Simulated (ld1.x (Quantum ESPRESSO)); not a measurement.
**Nb: generating and testing a PAW potential**

Task: generate the file, and judge it by its errors in other configurations, its logarithmic derivatives, its ghosts and its cutoff.

Program: ld1.x (Quantum ESPRESSO) 7.5. Reference atom: PBE, scalar-relativistic, spherical and spin-unpolarised. All values are calculated.

### Step 1. Starting point

Typed settings, in words:

| Property | Result |
| --- | --- |
| element | niobium (Nb, Z = 41) |
| type | PAW |
| frozen core | [Ar] 3d10 |
| valence charge | 13 |
| reference configuration | 4s2 4p6 4d4 5s0.5 5p0 (charge +0.5) |
| partial waves | 4s (bound): rcut 1.50, rcutus 1.70 bohr; 5s (bound): rcut 1.50, rcutus 1.70 bohr; 4p (bound): rcut 1.75, rcutus 2.30 bohr; 5p (bound, empty): rcut 1.75, rcutus 2.30 bohr; 4d (bound): rcut 2.00, rcutus 2.30 bohr; 4d channel at 0.35 Ry: rcut 2.00, rcutus 2.30 bohr |
| local potential | all-electron potential smoothed inside 1.45 bohr (lloc = -1) |
| core correction | Bessel-smoothed model core inside 1.05 bohr |
| augmentation charge | BESSEL, radius 1.50 bohr |

The nodes and maxima of the atom's own shells, from an earlier all-electron run, set the scale for the radii.

All-electron outer shells of the reference configuration (PBE, scalar-relativistic, ld1.x):

```
shell  level (eV)  outermost node (bohr)  outermost maximum (bohr)
   3p     -349.84                   0.17                      0.39
   3d     -199.29                      –                      0.33
   4s      -61.43                   0.53                      1.04
   4p      -37.58                   0.54                      1.12
   5s       -6.61                   1.40                      3.00
   4d       -6.03                   0.55                      1.49
   5p       -3.32                   1.62                      3.90
```

### Step 2. The generation run

File Nb.in:

```
 &input
   title='Nb', zed=41., rel=1, dft='PBE', iswitch=3,
   config='[Kr] 4d4 5s0.5 5p0',
   nld=3, rlderiv=2.50, eminld=-7.0, emaxld=5.0, deld=0.02
 /
 &inputp
   pseudotype=3, lpaw=.true., tm=.true., lloc=-1, rcloc=1.45,
   nlcc=.true., new_core_ps=.true., rcore=1.05,
   which_augfun='BESSEL', rmatch_augfun=1.50,
   file_pseudopw='Nb.UPF', file_wfcaegen='ae.wfc', file_wfcncgen='nc.wfc', file_beta='beta', file_chi='chi', file_wfcusgen='us.wfc'
 /
6
4S  1  0   2.00   0.00  1.50  1.70  0.0
5S  2  0   0.50   0.00  1.50  1.70  0.0
4P  2  1   6.00   0.00  1.75  2.30  0.0
5P  3  1   0.00   0.00  1.75  2.30  0.0
4D  3  2   4.00   0.00  2.00  2.30  0.0
4D  3  2   0.00   0.35  2.00  2.30  0.0
 &test
   configts(1)='4s2 4p6 4d4 5s0.5 5p0'
 /
```

Command:

```sh
$ ld1.x < Nb.in > Nb.out
```

The output, Nb.out (without the banner and most projector matrices):

```text
     Program LD1 v.7.5
     --------------------------- All-electron run ----------------------------

     Nb
     scalar relativistic calculation

     atomic number is 41.00
     dft =PBE   lsd =0 sic =0 latt =0  beta=0.20 tr2=1.0E-14
     Exchange-correlation= PBE
                           (   1   4   3   4   0   0   0)
     mesh =1227 r(mesh) = 100.62774 a.u. xmin = -7.00 dx = 0.01250
     1 Ry =  13.60569312 eV, c = 137.03599908

     n l     nl                  e(Ry)          e(Ha)          e(eV)
     1 0     1S 1( 2.00)     -1382.6292      -691.3146    -18811.6284
     2 0     2S 1( 2.00)      -193.5834       -96.7917     -2633.8364
     2 1     2P 1( 6.00)      -172.8739       -86.4370     -2352.0696
     3 0     3S 1( 2.00)       -32.4832       -16.2416      -441.9558
     3 1     3P 1( 6.00)       -25.7131       -12.8565      -349.8444
     4 0     4S 1( 2.00)        -4.5150        -2.2575       -61.4297
     4 1     4P 1( 6.00)        -2.7619        -1.3810       -37.5780
     3 2     3D 1(10.00)       -14.6475        -7.3238      -199.2900
     4 2     4D 1( 4.00)        -0.4433        -0.2216        -6.0311
     5 0     5S 1( 0.50)        -0.4856        -0.2428        -6.6074
     5 1     5P 1( 0.00)        -0.2443        -0.1221        -3.3234

     final scf error:  5.9E-15 reached in  26 iterations

     Etot =   -7639.035245 Ry,   -3819.517623 Ha, -103934.369304 eV

     Ekin =    7865.414732 Ry,    3932.707366 Ha,  107014.419133 eV
     Encl =  -18395.153666 Ry,   -9197.576833 Ha, -250278.815733 eV
     Eh   =    3127.920976 Ry,    1563.960488 Ha,   42557.532911 eV
     Exc  =    -237.217287 Ry,    -118.608644 Ha,   -3227.505614 eV

     normalization and overlap integrals

     s(1S/1S) =  1.000000  <r> =   0.0361  <r2> =    0.0018  r(max) =   0.0235
     s(2S/2S) =  1.000000  <r> =   0.1580  <r2> =    0.0294  r(max) =   0.1335
     s(2P/2P) =  1.000000  <r> =   0.1377  <r2> =    0.0232  r(max) =   0.1066
     s(3S/3S) =  1.000000  <r> =   0.4432  <r2> =    0.2251  r(max) =   0.3961
     s(3P/3P) =  1.000000  <r> =   0.4458  <r2> =    0.2314  r(max) =   0.3912
     s(4S/4S) =  1.000000  <r> =   1.1598  <r2> =    1.5263  r(max) =   1.0371
     s(4P/4P) =  1.000000  <r> =   1.3041  <r2> =    1.9541  r(max) =   1.1179
     s(3D/3D) =  1.000000  <r> =   0.4330  <r2> =    0.2261  r(max) =   0.3325
     s(4D/4D) =  1.000000  <r> =   2.1321  <r2> =    5.6833  r(max) =   1.4902
     s(5S/5S) =  1.000000  <r> =   3.5493  <r2> =   14.3684  r(max) =   3.0009
     s(5P/5P) =  1.000000  <r> =   4.7574  <r2> =   26.0177  r(max) =   3.9018

     ------------------------ End of All-electron run ------------------------

     --------------------- Generating PAW atomic setup --------------------

      Generating local potential from pseudized AE potential:
      Matching radius rcloc =   1.4500

      Local pseudo, rcloc= 1.435 Estimated cut-off energy=    12.00 Ry

      Computing core charge for nlcc:

       r > 1.05 : true rho core
      Core charge pseudized with two Bessel functions
      Integrated core pseudo-charge :   4.92
      Wfc-us  4S rcutus= 1.710  Estimated cut-off energy=    18.29 Ry
      Wfc-us  5S rcutus= 1.710  Estimated cut-off energy=    35.90 Ry
      Wfc-us  4P rcutus= 2.308  Estimated cut-off energy=    16.25 Ry
      Wfc-us  5P rcutus= 2.308  Estimated cut-off energy=    30.56 Ry
      Wfc-us  4D rcutus= 2.308  Estimated cut-off energy=    21.56 Ry
      Wfc-us  4D rcutus= 2.308  Estimated cut-off energy=    27.49 Ry

     Required augmentation: BESSEL   radius:    1.500000
     Suggested rho cutoff for augmentation:  43.60 Ry

     Estimated PAW energy = -333.328119 Ryd

     The PAW screened D coefficients
    11.81089     4.35922     0.00000     0.00000     0.00000     0.00000
     4.35922     1.59004     0.00000     0.00000     0.00000     0.00000
     0.00000     0.00000    -0.32674     1.35007     0.00000     0.00000
     0.00000     0.00000     1.35007     0.96137     0.00000     0.00000
     0.00000     0.00000     0.00000     0.00000    -0.05916     0.00400
     0.00000     0.00000     0.00000     0.00000     0.00400     0.04021

     The PAW descreened D coefficients (US)
     3.54645     1.06428     0.00000     0.00000     0.00000     0.00000
     1.06428     0.26958     0.00000     0.00000     0.00000     0.00000
     0.00000     0.00000     5.35848    -1.06468     0.00000     0.00000
     0.00000     0.00000    -1.06468    -1.91472     0.00000     0.00000
     0.00000     0.00000     0.00000     0.00000     2.33474     1.80753
     0.00000     0.00000     0.00000     0.00000     1.80753     1.39832

     ------------------- End of pseudopotential generation -------------------

     [... the all-electron block is printed once more ...]


     Computing logarithmic derivative in   2.50352
     Computing logarithmic derivative in   2.50352
     Computing the partial wave expansion
     R is outside the sphere for l=    0 j= 0.00
     R is outside the sphere for l=    0 j= 0.00
     R is outside the sphere for l=    1 j= 0.00
     R is outside the sphere for l=    1 j= 0.00
     R is outside the sphere for l=    2 j= 0.00
     R is outside the sphere for l=    2 j= 0.00

     ---------------------- Testing the pseudopotential ----------------------

     Nb
     scalar relativistic calculation

     atomic number is 41.00   valence charge is 13.00
     dft = SLA  PW   PBX  PBC   lsd =0 sic =0 latt =0  beta=0.20 tr2=1.0E-14
     mesh =1227 r(mesh) = 100.62774 xmin = -7.00 dx = 0.01250

     n l     nl             e AE (Ry)        e PS (Ry)    De AE-PS (Ry)
     1 0     4S   1( 2.00)       -4.51500       -4.51500       -0.00000
     2 1     4P   1( 6.00)       -2.76193       -2.76192       -0.00001
     3 2     4D   1( 4.00)       -0.44328       -0.44328       -0.00000
     2 0     5S   1( 0.50)       -0.48563       -0.48563       -0.00000
     3 1     5P   1( 0.00)       -0.24426       -0.24427        0.00000

     eps = 4.5E-16  iter =  6

     Etot =   -7639.035245 Ry,   -3819.517623 Ha, -103934.369304 eV
     Etotps =  -333.328101 Ry,    -166.664051 Ha,   -4535.159852 eV

     Ekin =     162.419491 Ry,      81.209746 Ha,    2209.829757 eV
     Encl =    -348.461941 Ry,    -174.230970 Ha,   -4741.066230 eV
     Ehrt =      89.931675 Ry,      44.965837 Ha,    1223.582768 eV
     Ecxc =    -237.217326 Ry,    -118.608663 Ha,   -3227.506147 eV
     (Ecc =     -10.229408 Ry,      -5.114704 Ha,    -139.178190 eV)

     ---------------------- End of pseudopotential test ----------------------
```

Wall time 3.3 s (1 thread of Intel Xeon Platinum 8375C at 2.90GHz, shared host). This counts the later configuration tests of the new file too.

Partial waves on a coarse radial grid (AE all-electron, PS pseudo):

```tsv
r (bohr)	5p AE	5p PS	4d AE	4d PS
0.115	0.0603	0.0216	-0.1387	0.0010
0.230	-0.0793	0.0830	-0.3053	0.0079
0.345	-0.1195	0.1744	-0.2879	0.0257
0.460	-0.0580	0.2817	-0.1473	0.0580
0.575	0.0365	0.3882	0.0357	0.1061
0.690	0.1208	0.4780	0.2146	0.1692
0.805	0.1778	0.5379	0.3685	0.2443
0.920	0.2049	0.5599	0.4911	0.3268
1.035	0.2056	0.5417	0.5821	0.4108
1.150	0.1856	0.4868	0.6448	0.4902
1.265	0.1507	0.4034	0.6838	0.5597
1.380	0.1063	0.3023	0.7040	0.6148
1.495	0.0563	0.1950	0.7099	0.6531
1.610	0.0040	0.0918	0.7051	0.6741
1.725	-0.0485	-0.0004	0.6925	0.6789
1.840	-0.0997	-0.0780	0.6745	0.6706
1.955	-0.1486	-0.1414	0.6529	0.6528
2.070	-0.1945	-0.1931	0.6288	0.6294
2.185	-0.2371	-0.2370	0.6034	0.6035
2.300	-0.2761	-0.2761	0.5772	0.5772
2.415	-0.3116	-0.3116	0.5508	0.5508
2.530	-0.3436	-0.3436	0.5247	0.5247
2.645	-0.3721	-0.3721	0.4989	0.4989
2.760	-0.3973	-0.3973	0.4738	0.4738
2.875	-0.4193	-0.4193	0.4494	0.4494
2.990	-0.4383	-0.4383	0.4258	0.4258
```

### Step 3. Testing the new file in other configurations

File Nb.test.in:

```
 &input
   title='Nb', zed=41., rel=1, dft='PBE', iswitch=2,
   config='[Kr] 4d4 5s0.5 5p0'
 /
 &test
   file_pseudo='Nb.UPF', nconf=8,
   configts(1)='4s2 4p6 4d4 5s0.5 5p0',
   configts(2)='4s2 4p6 4d4 5s1 5p0',
   configts(3)='4s2 4p6 4d4 5s0 5p0',
   configts(4)='4s2 4p6 4d3 5s0 5p0',
   configts(5)='4s2 4p6 4d4 5s0 5p1',
   configts(6)='4s2 4p6 4d4.5 5s0.5 5p0',
   configts(7)='4s2 4p6 4d2 5s0 5p0',
   configts(8)='4s1 4p6 4d4 5s1 5p0'
 /
```

Command:

```sh
$ ld1.x < Nb.test.in > Nb.test.out
```

Nb.test.out, the pseudopotential blocks:

```text
     ---------------------- Testing the pseudopotential ----------------------

     Nb
     scalar relativistic calculation

     atomic number is 41.00   valence charge is 13.00
     dft =SLA  PW   PBX  PBC   lsd =0 sic =0 latt =0  beta=0.20 tr2=1.0E-14
     mesh =1227 r(mesh) = 100.62774 xmin = -7.00 dx = 0.01250

     n l     nl             e AE (Ry)        e PS (Ry)    De AE-PS (Ry)
     1 0     4S   1( 2.00)       -4.51500       -4.51500       -0.00000
     2 1     4P   1( 6.00)       -2.76193       -2.76192       -0.00001
     3 2     4D   1( 4.00)       -0.44328       -0.44328       -0.00000
     2 0     5S   1( 0.50)       -0.48563       -0.48563       -0.00000
     3 1     5P   1( 0.00)       -0.24426       -0.24427        0.00000

     eps = 4.6E-16  iter =  6

     Etot =   -7639.035245 Ry,   -3819.517623 Ha, -103934.369304 eV
     Etotps =  -333.328101 Ry,    -166.664051 Ha,   -4535.159852 eV

     Ekin =     162.419491 Ry,      81.209746 Ha,    2209.829757 eV
     Encl =    -348.461941 Ry,    -174.230970 Ha,   -4741.066230 eV
     Ehrt =      89.931675 Ry,      44.965837 Ha,    1223.582768 eV
     Ecxc =    -237.217326 Ry,    -118.608663 Ha,   -3227.506147 eV
     (Ecc =     -10.229408 Ry,      -5.114704 Ha,    -139.178190 eV)

     ---------------------- End of pseudopotential test ----------------------

     ---------------------- Testing the pseudopotential ----------------------

     Nb
     [...]
     n l     nl             e AE (Ry)        e PS (Ry)    De AE-PS (Ry)
     1 0     4S   1( 2.00)       -4.29183       -4.29146       -0.00037
     2 1     4P   1( 6.00)       -2.53723       -2.53696       -0.00027
     3 2     4D   1( 4.00)       -0.22345       -0.22339       -0.00005
     2 0     5S   1( 1.00)       -0.29265       -0.29271        0.00005
     3 1     5P   1( 0.00)       -0.08164       -0.08165        0.00001

     eps = 8.3E-15  iter = 12

     Etot =   -7639.229153 Ry,   -3819.614576 Ha, -103937.007546 eV
     Etotps =  -333.522070 Ry,    -166.761035 Ha,   -4537.798941 eV
     dEtot_ae =      -0.193907 Ry
     dEtot_ps =      -0.193969 Ry,   Delta E=       0.000062 Ry

     [...]
     ---------------------- End of pseudopotential test ----------------------

     ---------------------- Testing the pseudopotential ----------------------

     Nb
     [...]
     n l     nl             e AE (Ry)        e PS (Ry)    De AE-PS (Ry)
     1 0     4S   1( 2.00)       -4.76327       -4.76365        0.00038
     2 1     4P   1( 6.00)       -3.01133       -3.01160        0.00027
     3 2     4D   1( 4.00)       -0.68415       -0.68423        0.00008
     2 0     5S   1( 0.00)       -0.69244       -0.69239       -0.00005
     3 1     5P   1( 0.00)       -0.42277       -0.42280        0.00003

     eps = 6.0E-15  iter = 14

     Etot =   -7638.741336 Ry,   -3819.370668 Ha, -103930.370459 eV
     Etotps =  -333.034147 Ry,    -166.517073 Ha,   -4531.160398 eV
     dEtot_ae =       0.293910 Ry
     dEtot_ps =       0.293954 Ry,   Delta E=      -0.000045 Ry

     [...]
     ---------------------- End of pseudopotential test ----------------------

     ---------------------- Testing the pseudopotential ----------------------

     Nb
     [...]
     n l     nl             e AE (Ry)        e PS (Ry)    De AE-PS (Ry)
     1 0     4S   1( 2.00)       -5.57804       -5.57478       -0.00326
     2 1     4P   1( 6.00)       -3.81260       -3.81023       -0.00237
     3 2     4D   1( 3.00)       -1.40379       -1.40285       -0.00094
     2 0     5S   1( 0.00)       -1.24362       -1.24383        0.00021
     3 1     5P   1( 0.00)       -0.89815       -0.89938        0.00123

     eps = 6.4E-15  iter = 12

     Etot =   -7637.709395 Ry,   -3818.854697 Ha, -103916.330190 eV
     Etotps =  -332.002537 Ry,    -166.001268 Ha,   -4517.124634 eV
     dEtot_ae =       1.325850 Ry
     dEtot_ps =       1.325564 Ry,   Delta E=       0.000286 Ry

     [...]
     ---------------------- End of pseudopotential test ----------------------

     ---------------------- Testing the pseudopotential ----------------------

     Nb
     [...]
     n l     nl             e AE (Ry)        e PS (Ry)    De AE-PS (Ry)
     1 0     4S   1( 2.00)       -4.38337       -4.38360        0.00023
     2 1     4P   1( 6.00)       -2.62964       -2.62980        0.00015
     3 2     4D   1( 4.00)       -0.30687       -0.30690        0.00003
     2 0     5S   1( 0.00)       -0.35182       -0.35175       -0.00007
     3 1     5P   1( 1.00)       -0.12887       -0.12889        0.00001

     eps = 1.7E-15  iter = 12

     Etot =   -7639.012213 Ry,   -3819.506106 Ha, -103934.055931 eV
     Etotps =  -333.305109 Ry,    -166.652554 Ha,   -4534.847025 eV
     dEtot_ae =       0.023032 Ry
     dEtot_ps =       0.022992 Ry,   Delta E=       0.000040 Ry

     [...]
     ---------------------- End of pseudopotential test ----------------------

     ---------------------- Testing the pseudopotential ----------------------

     Nb
     [...]
     n l     nl             e AE (Ry)        e PS (Ry)    De AE-PS (Ry)
     1 0     4S   1( 2.00)       -4.21954       -4.21998        0.00044
     2 1     4P   1( 6.00)       -2.46890       -2.46919        0.00029
     3 2     4D   1( 4.50)       -0.17735       -0.17737        0.00003
     2 0     5S   1( 0.50)       -0.27163       -0.27157       -0.00005
     3 1     5P   1( 0.00)       -0.07193       -0.07194        0.00002

     eps = 6.0E-15  iter = 10

     Etot =   -7639.188137 Ry,   -3819.594068 Ha, -103936.449496 eV
     Etotps =  -333.480975 Ry,    -166.740487 Ha,   -4537.239805 eV
     dEtot_ae =      -0.152891 Ry
     dEtot_ps =      -0.152874 Ry,   Delta E=      -0.000018 Ry

     [...]
     ---------------------- End of pseudopotential test ----------------------

     ---------------------- Testing the pseudopotential ----------------------

     Nb
     [...]
     n l     nl             e AE (Ry)        e PS (Ry)    De AE-PS (Ry)
     1 0     4S   1( 2.00)       -6.53694       -6.52620       -0.01074  !
     2 1     4P   1( 6.00)       -4.75007       -4.74198       -0.00809  !
     3 2     4D   1( 2.00)       -2.24874       -2.24462       -0.00412
     2 0     5S   1( 0.00)       -1.87832       -1.87961        0.00130
     3 1     5P   1( 0.00)       -1.46106       -1.46871        0.00765  !

     eps = 2.0E-15  iter = 14

     Etot =   -7635.892190 Ry,   -3817.946095 Ha, -103891.605858 eV
     Etotps =  -330.187665 Ry,    -165.093833 Ha,   -4492.432047 eV
     dEtot_ae =       3.143055 Ry
     dEtot_ps =       3.140436 Ry,   Delta E=       0.002620 Ry

     [...]
     ---------------------- End of pseudopotential test ----------------------
```

1 test gave no usable energy difference (4s1 4p6 4d4 5s1 5p0); the test run stopped with "negative rho".

Excitation and ionisation energies from 4s2 4p6 4d4 5s0.5 5p0, with the error of the potential.

```csv
valence configuration,charge,ΔE all-electron (eV),error AE − PS (meV)
4s2 4p6 4d4 5s1 5p0,0,-2.638,+0.8
4s2 4p6 4d4 5s0 5p0,+1,3.999,-0.6
4s2 4p6 4d3 5s0 5p0,+2,18.039,+3.9
4s2 4p6 4d4 5s0 5p1,0,0.313,+0.5
4s2 4p6 4d4.5 5s0.5 5p0,0,-2.080,-0.2
4s2 4p6 4d2 5s0 5p0,+3,42.763,+36
```

### Step 4. Scattering by logarithmic derivatives

Taken from the files of the generation run. The phase is arctan(r·u′/u) with u = r·R, unwrapped, with energies in Ry. A pole is an energy at which the radial function vanishes at the test radius. The pseudo phase is shifted by a multiple of π to meet the all-electron one at the reference energy. Levels narrower than the energy grid can be missing from the poles. Left out: p, where the overlap operator is not positive , so their phases aren't trusted. The last column is the largest difference on the grid between −1 and +1 Ry.

```tsv
channel	radius (bohr)	reference (Ry)	poles AE	poles PS	window around the reference with phases within 0.05 rad (Ry)	largest difference near zero (rad)
s	2.50	-0.49	-4.43, 3.42	-4.43, 3.03	below 3.6	0.008
d	2.50	-0.44	0.32	0.32	the whole range	0.000
```

Phases (rad) along the scan:

```tsv
E (Ry)	s AE	s PS	d AE	d PS
-7.00	1.397	1.397	1.415	1.415
-6.48	1.386	1.385	1.409	1.409
-5.96	1.371	1.370	1.401	1.401
-5.44	1.346	1.346	1.392	1.392
-4.92	1.274	1.274	1.382	1.382
-4.40	-1.609	-1.609	1.370	1.370
-3.88	-1.753	-1.753	1.354	1.354
-3.36	-1.794	-1.794	1.334	1.334
-2.84	-1.831	-1.831	1.307	1.307
-2.32	-1.875	-1.875	1.267	1.267
-1.80	-1.937	-1.938	1.199	1.199
-1.28	-2.038	-2.038	1.045	1.045
-0.76	-2.231	-2.231	0.375	0.374
-0.24	-2.695	-2.695	-1.220	-1.220
0.28	-3.609	-3.615	-1.557	-1.557
0.80	-4.197	-4.205	-1.685	-1.685
1.32	-4.435	-4.444	-1.781	-1.781
1.84	-4.553	-4.565	-1.892	-1.892
2.36	-4.624	-4.640	-2.077	-2.077
2.88	-4.673	-4.697	-2.523	-2.519
3.40	-4.711	-4.751	-3.540	-3.531
3.92	-4.744	-4.818	-4.184	-4.178
4.44	-4.774	-4.974	-4.418	-4.415
4.96	-4.806	-6.863	-4.531	-4.528
```

### Step 5. Cutoff and ghost test in a Bessel basis

This step uses the generator's waves and projectors in a separate script. Basis: spherical Bessel functions vanishing at 20 bohr, q² up to the cutoff; potential fixed at the reference.

No cutoffs are read. The overlap operator is not positive in p (lowest eigenvalue -0.378), so the test is not defined there. The ghost test is not conclusive.

### Step 6. Outcome

```
                                                quantity                                               value
                                                 cutoffs                                      not determined
                                            bound ghosts                                      not determined
                            largest test error (AE − PS)  +36 meV, for 4s2 4p6 4d2 5s0 5p0 (1 test unsolved)
largest phase difference near zero energy, channels read                                           0.008 rad
         lowest eigenvalue of the overlap (Bessel basis)                                          -0.378 (p)
```

The overlap operator is not positive definite in p, so a plane-wave run would break down once the basis is large enough. The worst unpolarised test, 4s2 4p6 4d2 5s0 5p0, is off by 36 meV on 42.8 eV; by total energies transferability rates as fair where solved. No cutoffs are read. Ghosts could not be judged. Near zero energy the phases of the channels with partial waves that could be evaluated agree within 0.008 rad.
